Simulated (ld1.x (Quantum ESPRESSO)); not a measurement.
# A TM potential for molybdenum, from input to tests, part 2 of 2

Do these settings give a usable potential? It is generated, then checked for transferability, scattering, ghosts and hardness.

ld1.x (Quantum ESPRESSO) 7.5; PBE, scalar-relativistic. The steps go on from the part before.

## (3) Transferability test

Mo.test.in

```
 &input
   title='Mo', zed=42., rel=1, dft='PBE', iswitch=2,
   config='[Kr] 4d5 5s1 5p0'
 /
 &test
   file_pseudo='Mo.UPF', nconf=8,
   configts(1)='4d5 5s1 5p0',
   configts(2)='4d5 5s0 5p0',
   configts(3)='4d4 5s0 5p0',
   configts(4)='4d3 5s0 5p0',
   configts(5)='4d6 5s0 5p0',
   configts(6)='4d5 5s0 5p1',
   configts(7)='4d2 5s0 5p0',
   configts(8)='4d4 5s1 5p0'
 /
```

On the command line:

```console
$ ld1.x < Mo.test.in > Mo.test.out
```

Mo.test.out, the pseudopotential blocks, each with the warnings that came before it:

```text
     ---------------------- Testing the pseudopotential ----------------------

     Mo
     scalar relativistic calculation

     atomic number is 42.00   valence charge is  6.00
     dft =PBE   lsd =0 sic =0 latt =0  beta=0.20 tr2=1.0E-14
     mesh =1229 r(mesh) = 100.71859 xmin = -7.00 dx = 0.01250

     n l     nl             e AE (Ry)        e PS (Ry)    De AE-PS (Ry)
     3 2     4D   1( 5.00)       -0.27582       -0.27582        0.00000
     1 0     5S   1( 1.00)       -0.30034       -0.30034        0.00000
     2 1     5P   1( 0.00)       -0.07669       -0.07669       -0.00000

     eps = 1.1E-15  iter =  4

     Etot =   -8097.243804 Ry,   -4048.621902 Ha, -110168.614337 eV
     Etotps =   -22.425302 Ry,     -11.212651 Ha,    -305.111781 eV

     Ekin =      17.503737 Ry,       8.751868 Ha,     238.150471 eV
     Encl =     -40.872365 Ry,     -20.436183 Ha,    -556.096859 eV
     Ehrt =      14.704463 Ry,       7.352232 Ha,     200.064414 eV
     Ecxc =     -11.995574 Ry,      -5.997787 Ha,    -163.208101 eV
     (Ecc =      -6.609960 Ry,      -3.304980 Ha,     -89.933081 eV)
     Epseu=      -1.765563 Ry,      -0.882781 Ha,     -24.021705 eV

     ---------------------- End of pseudopotential test ----------------------

     Warning: n=2, l=1 expected 0 nodes, found 1
     ---------------------- Testing the pseudopotential ----------------------

     Mo
     scalar relativistic calculation

     atomic number is 42.00   valence charge is  6.00
     dft =PBE   lsd =0 sic =0 latt =0  beta=0.20 tr2=1.0E-14
     mesh =1229 r(mesh) = 100.71859 xmin = -7.00 dx = 0.01250

     n l     nl             e AE (Ry)        e PS (Ry)    De AE-PS (Ry)
     3 2     4D   1( 5.00)       -0.76541       -0.76403       -0.00137
     1 0     5S   1( 0.00)       -0.72238       -0.72424        0.00186
     2 1     5P   1( 0.00)       -0.43422       -0.43422        0.00000

     eps = 3.8E-17  iter =  7

     Etot =   -8096.737397 Ry,   -4048.368698 Ha, -110161.724320 eV
     Etotps =   -21.917971 Ry,     -10.958986 Ha,    -298.209192 eV
     dEtot_ae =       0.506407 Ry
     dEtot_ps =       0.507331 Ry,   Delta E=      -0.000924 Ry

     Ekin =      18.137934 Ry,       9.068967 Ha,     246.779162 eV
     Encl =     -38.070379 Ry,     -19.035190 Ha,    -517.973900 eV
     Ehrt =      11.956026 Ry,       5.978013 Ha,     162.670025 eV
     Ecxc =     -11.735158 Ry,      -5.867579 Ha,    -159.664955 eV
     (Ecc =      -6.609960 Ry,      -3.304980 Ha,     -89.933081 eV)
     Epseu=      -2.206394 Ry,      -1.103197 Ha,     -30.019524 eV

     ---------------------- End of pseudopotential test ----------------------

     ---------------------- Testing the pseudopotential ----------------------

     Mo
     scalar relativistic calculation

     atomic number is 42.00   valence charge is  6.00
     dft =PBE   lsd =0 sic =0 latt =0  beta=0.20 tr2=1.0E-14
     mesh =1229 r(mesh) = 100.71859 xmin = -7.00 dx = 0.01250

     n l     nl             e AE (Ry)        e PS (Ry)    De AE-PS (Ry)
     3 2     4D   1( 4.00)       -1.53074       -1.54151        0.01077  !
     1 0     5S   1( 0.00)       -1.30116       -1.30442        0.00326
     2 1     5P   1( 0.00)       -0.93263       -0.93263        0.00000

     eps = 7.0E-17  iter =  7

     Etot =   -8095.600994 Ry,   -4047.800497 Ha, -110146.262764 eV
     Etotps =   -20.778201 Ry,     -10.389100 Ha,    -282.701825 eV
     dEtot_ae =       1.642810 Ry
     dEtot_ps =       1.647101 Ry,   Delta E=      -0.004291 Ry

     Ekin =      16.418391 Ry,       8.209195 Ha,     223.383585 eV
     Encl =     -32.476246 Ry,     -16.238123 Ha,    -441.861843 eV
     Ehrt =       8.339881 Ry,       4.169941 Ha,     113.469862 eV
     Ecxc =     -10.997746 Ry,      -5.498873 Ha,    -149.631954 eV
     (Ecc =      -6.609960 Ry,      -3.304980 Ha,     -89.933081 eV)
     Epseu=      -2.062480 Ry,      -1.031240 Ha,     -28.061474 eV

     ---------------------- End of pseudopotential test ----------------------

     Warning: n=1, l=0 expected 0 nodes, found 1
     ---------------------- Testing the pseudopotential ----------------------

     Mo
     scalar relativistic calculation

     atomic number is 42.00   valence charge is  6.00
     dft =PBE   lsd =0 sic =0 latt =0  beta=0.20 tr2=1.0E-14
     mesh =1229 r(mesh) = 100.71859 xmin = -7.00 dx = 0.01250

     n l     nl             e AE (Ry)        e PS (Ry)    De AE-PS (Ry)
     3 2     4D   1( 3.00)       -2.41857       -2.45736        0.03878  !
     1 0     5S   1( 0.00)       -1.96231       -1.96231        0.00000
     2 1     5P   1( 0.00)       -1.51918       -1.51918        0.00000

     eps = 1.6E-17  iter =  7

     Etot =   -8093.635334 Ry,   -4046.817667 Ha, -110119.518600 eV
     Etotps =   -18.788949 Ry,      -9.394475 Ha,    -255.636676 eV
     dEtot_ae =       3.608470 Ry
     dEtot_ps =       3.636353 Ry,   Delta E=      -0.027883 Ry

     Ekin =      13.690566 Ry,       6.845283 Ha,     186.269637 eV
     Encl =     -25.658131 Ry,     -12.829065 Ha,    -349.096650 eV
     Ehrt =       5.019514 Ry,       2.509757 Ha,      68.293972 eV
     Ecxc =     -10.067622 Ry,      -5.033811 Ha,    -136.976982 eV
     (Ecc =      -6.609960 Ry,      -3.304980 Ha,     -89.933081 eV)
     Epseu=      -1.773276 Ry,      -0.886638 Ha,     -24.126653 eV

     ---------------------- End of pseudopotential test ----------------------

     ---------------------- Testing the pseudopotential ----------------------

     Mo
     scalar relativistic calculation

     atomic number is 42.00   valence charge is  6.00
     dft =PBE   lsd =0 sic =0 latt =0  beta=0.20 tr2=1.0E-14
     mesh =1229 r(mesh) = 100.71859 xmin = -7.00 dx = 0.01250

     n l     nl             e AE (Ry)        e PS (Ry)    De AE-PS (Ry)
     3 2     4D   1( 6.00)       -0.16965       -0.16872       -0.00093
     1 0     5S   1( 0.00)       -0.25380       -0.25732        0.00352
     2 1     5P   1( 0.00)       -0.05553       -0.05553        0.00000

     eps = 3.2E-15  iter =  9

     Etot =   -8097.187759 Ry,   -4048.593879 Ha, -110167.851807 eV
     Etotps =   -22.366487 Ry,     -11.183244 Ha,    -304.311561 eV
     dEtot_ae =       0.056045 Ry
     dEtot_ps =       0.058815 Ry,   Delta E=      -0.002770 Ry

     Ekin =      18.873454 Ry,       9.436727 Ha,     256.786427 eV
     Encl =     -42.111202 Ry,     -21.055601 Ha,    -572.952089 eV
     Ehrt =      15.327828 Ry,       7.663914 Ha,     208.545723 eV
     Ecxc =     -12.221902 Ry,      -6.110951 Ha,    -166.287447 eV
     (Ecc =      -6.609960 Ry,      -3.304980 Ha,     -89.933081 eV)
     Epseu=      -2.234666 Ry,      -1.117333 Ha,     -30.404174 eV

     ---------------------- End of pseudopotential test ----------------------

     BEWARE! Errors in PS-KS equations
     ---------------------- Testing the pseudopotential ----------------------

     Mo
     scalar relativistic calculation

     atomic number is 42.00   valence charge is  6.00
     dft =PBE   lsd =0 sic =0 latt =0  beta=0.20 tr2=1.0E-14
     mesh =1229 r(mesh) = 100.71859 xmin = -7.00 dx = 0.01250

     n l     nl             e AE (Ry)        e PS (Ry)    De AE-PS (Ry)
     3 2     4D   1( 5.00)       -0.36978       -0.76403        0.39426  !
     1 0     5S   1( 0.00)       -0.36632       -0.47622        0.10990  !
     2 1     5P   1( 1.00)       -0.12816       -0.12816        0.00000

     eps = 3.1E-15  iter = 37

     Etot =   -8097.013001 Ry,   -4048.506501 Ha, -110165.474109 eV
     Etotps =   -22.046128 Ry,     -11.023064 Ha,    -299.952852 eV
     dEtot_ae =       0.230802 Ry
     dEtot_ps =       0.379174 Ry,   Delta E=      -0.148372 Ry

     Ekin =      18.009777 Ry,       9.004889 Ha,     245.035506 eV
     Encl =     -38.070380 Ry,     -19.035190 Ha,    -517.973905 eV
     Ehrt =      11.956027 Ry,       5.978013 Ha,     162.670028 eV
     Ecxc =     -11.735158 Ry,      -5.867579 Ha,    -159.664956 eV
     (Ecc =      -6.609960 Ry,      -3.304980 Ha,     -89.933081 eV)
     Epseu=      -2.206394 Ry,      -1.103197 Ha,     -30.019524 eV

     ---------------------- End of pseudopotential test ----------------------

     ---------------------- Testing the pseudopotential ----------------------

     Mo
     scalar relativistic calculation

     atomic number is 42.00   valence charge is  6.00
     dft =PBE   lsd =0 sic =0 latt =0  beta=0.20 tr2=1.0E-14
     mesh =1229 r(mesh) = 100.71859 xmin = -7.00 dx = 0.01250

     n l     nl             e AE (Ry)        e PS (Ry)    De AE-PS (Ry)
     3 2     4D   1( 2.00)       -3.40343       -3.48287        0.07944  !
     1 0     5S   1( 0.00)       -2.69065       -2.69065        0.00000
     2 1     5P   1( 0.00)       -2.17762       -2.17762        0.00000

     eps = 1.1E-18  iter =  7

     Etot =   -8090.731820 Ry,   -4045.365910 Ha, -110080.014279 eV
     Etotps =   -15.826988 Ry,      -7.913494 Ha,    -215.337140 eV
     dEtot_ae =       6.511984 Ry
     dEtot_ps =       6.598314 Ry,   Delta E=      -0.086330 Ry

     Ekin =      10.000582 Ry,       5.000291 Ha,     136.064850 eV
     Encl =     -17.857843 Ry,      -8.928921 Ha,    -242.968329 eV
     Ehrt =       2.357077 Ry,       1.178538 Ha,      32.069666 eV
     Ecxc =      -8.996790 Ry,      -4.498395 Ha,    -122.407570 eV
     (Ecc =      -6.609960 Ry,      -3.304980 Ha,     -89.933081 eV)
     Epseu=      -1.330014 Ry,      -0.665007 Ha,     -18.095758 eV

     ---------------------- End of pseudopotential test ----------------------

     ---------------------- Testing the pseudopotential ----------------------

     Mo
     scalar relativistic calculation

     atomic number is 42.00   valence charge is  6.00
     dft =PBE   lsd =0 sic =0 latt =0  beta=0.20 tr2=1.0E-14
     mesh =1229 r(mesh) = 100.71859 xmin = -7.00 dx = 0.01250

     n l     nl             e AE (Ry)        e PS (Ry)    De AE-PS (Ry)
     3 2     4D   1( 4.00)       -0.93829       -0.94683        0.00854  !
     1 0     5S   1( 1.00)       -0.80656       -0.80575       -0.00081
     2 1     5P   1( 0.00)       -0.49297       -0.49297        0.00000

     eps = 2.6E-16  iter =  9

     Etot =   -8096.651146 Ry,   -4048.325573 Ha, -110160.550817 eV
     Etotps =   -21.829452 Ry,     -10.914726 Ha,    -297.004828 eV
     dEtot_ae =       0.592658 Ry
     dEtot_ps =       0.595850 Ry,   Delta E=      -0.003192 Ry

     Ekin =      16.018319 Ry,       8.009160 Ha,     217.940335 eV
     Encl =     -36.072321 Ry,     -18.036160 Ha,    -490.788930 eV
     Ehrt =      11.068980 Ry,       5.534490 Ha,     150.601151 eV
     Ecxc =     -11.363234 Ry,      -5.681617 Ha,    -154.604674 eV
     (Ecc =      -6.609960 Ry,      -3.304980 Ha,     -89.933081 eV)
     Epseu=      -1.481197 Ry,      -0.740598 Ha,     -20.152711 eV

     ---------------------- End of pseudopotential test ----------------------
```

1 test gave no usable energy difference (4d5 5s0 5p1).

Excitation and ionisation energies from 4d5 5s1 5p0, with the error of the potential. A star marks tests that logged a warning.

```csv
valence configuration,charge,ΔE all-electron (eV),error AE − PS (meV)
4d5 5s0 5p0 *,+1,6.890,-13
4d4 5s0 5p0,+2,22.352,-58
4d3 5s0 5p0 *,+3,49.096,-379
4d6 5s0 5p0,0,0.763,-38
4d2 5s0 5p0,+4,88.600,-1175
4d4 5s1 5p0,+1,8.064,-43
```

## (4) Scattering by logarithmic derivatives

Taken from the files of the generation run. The phase is arctan(r·u′/u) with u = r·R, unwrapped, with energies in Ry. A pole is an energy at which the radial function vanishes at the test radius. The pseudo phase is shifted by a multiple of π to meet the all-electron one at the reference energy. Levels narrower than the energy grid can be missing from the poles. Where the grid stepped over a known ghost or core level, its pole and its step of π were put in at the level's energy. The last column is the largest difference on the grid between −1 and +1 Ry.

```tsv
channel	radius (bohr)	reference (Ry)	poles AE	poles PS	window around the reference with phases within 0.05 rad (Ry)	largest difference near zero (rad)
s	3.22	-0.30	1.02	0.97, 4.62	below 1.9	0.009
p	3.22	-0.08	1.91	-0.08, 2.04	-0.1 to 0.2	3.129
d	3.22	-0.28	-0.06, 3.64	-0.06, 3.75	below 1.4	0.006
```

Phases (rad) along the scan:

```csv
E (Ry),p AE,p PS,s AE,s PS
-2.00,1.340,4.469,1.300,1.300
-1.52,1.297,4.427,1.234,1.233
-1.04,1.228,4.357,1.090,1.089
-0.56,1.087,4.215,0.572,0.571
-0.08,0.651,0.652,-0.941,-0.943
0.40,-0.700,-0.625,-1.400,-1.404
0.88,-1.295,-1.256,-1.543,-1.552
1.36,-1.472,-1.448,-1.624,-1.642
1.84,-1.560,-1.542,-1.692,-1.734
2.32,-1.623,-1.607,-1.774,-1.899
2.80,-1.681,-1.669,-1.912,-2.705
3.28,-1.754,-1.746,-2.306,-4.313
3.76,-1.879,-1.895,-3.674,-4.571
4.24,-2.229,-2.471,-4.331,-4.665
4.72,-3.603,-4.097,-4.510,-4.723
```

## (5) Cutoff and ghost test in a Bessel basis

A separate test, outside the generator: the pseudo-atom's Hamiltonian at the reference potential is diagonalised in spherical Bessel functions j_l(qr) that vanish at 20 bohr, with q² up to the cutoff.

All-electron valence levels (Ry): 5s -0.3003, 5p -0.0767, 4d -0.2758. The lowest levels of each channel (Ry) by cutoff; the last column sums, over occupied levels, occupation times the distance from the level at 400 Ry. A positive value at high cutoff is not a bound level.

```csv
cutoff (Ry),s #1,s #2,p #1,p #2,d #1,f #1,Σ f·Δε (mRy)
8,-1.8498,-0.2954,-0.0765,0.0505,0.0070,0.1049,1418.9
12,-2.8561,-0.2994,-0.0766,0.0503,-0.0838,0.1049,961.2
18,-3.2653,-0.3000,-0.0766,0.0233,-0.2132,0.1049,313.6
30,-3.3374,-0.3003,-0.0766,-0.0738,-0.2730,0.1049,14.0
35,-3.3422,-0.3003,-0.0800,-0.0766,-0.2755,0.1049,1.7
40,-3.3445,-0.3003,-0.0814,-0.0766,-0.2758,0.1049,0.3
50,-3.3454,-0.3003,-0.0820,-0.0766,-0.2758,0.1049,0.2
400,-3.3454,-0.3003,-0.0820,-0.0766,-0.2758,0.1049,0.0
```

The sum stays within 10 mRy from 35 Ry and within 1 mRy from 40 Ry. The sum leaves out empty levels, which can need more. Ghost test: ghost states, bound below the all-electron valence or empty levels of the same l: s at -45.5 eV, p at -1.12 eV.

## (6) Results

This closing draws on all 2 parts.

```
                                                quantity                                         value
               cutoffs for 10 and 1 mRy, occupied levels                               35 Ry and 40 Ry
                                            bound ghosts                 s at -45.52 eV, p at -1.12 eV
                            largest test error (AE − PS)  -1175 meV, for 4d2 5s0 5p0 (1 test unsolved)
largest phase difference near zero energy, channels read                                     3.129 rad
```

**Reading.** A bound ghost (s, p) makes it unfit for use: electrons can fall into a state that the atom doesn't have. The worst unpolarised test, 4d2 5s0 5p0, is off by 1175 meV on 88.6 eV; by total energies transferability rates as poor. That test lies far up in energy; among those under 40 eV, nearer to bonding, the largest error is 58 meV. Of the tests 1 gave no usable energy difference, which is a warning in itself. It counts as soft on the atom at that tolerance, with 35 Ry needed at the looser tolerance. The slowest occupied level is 4d: taken alone it needs 35 Ry to come within 1 mRy, against 12 Ry for 5s. Near zero energy the largest phase difference among the channels read is 3.13 rad, in the p channel. A step near π is an extra or missing state, not a misfit of shape. The pseudo curves have a pole with no partner nearby in the atom's: p at -0.08 Ry. These are tests on the free atom; a crystal test is still owed.

The run behind this took 1.6 s (wall time) on one thread of Arm Neoverse V1. The machine was shared with other jobs.
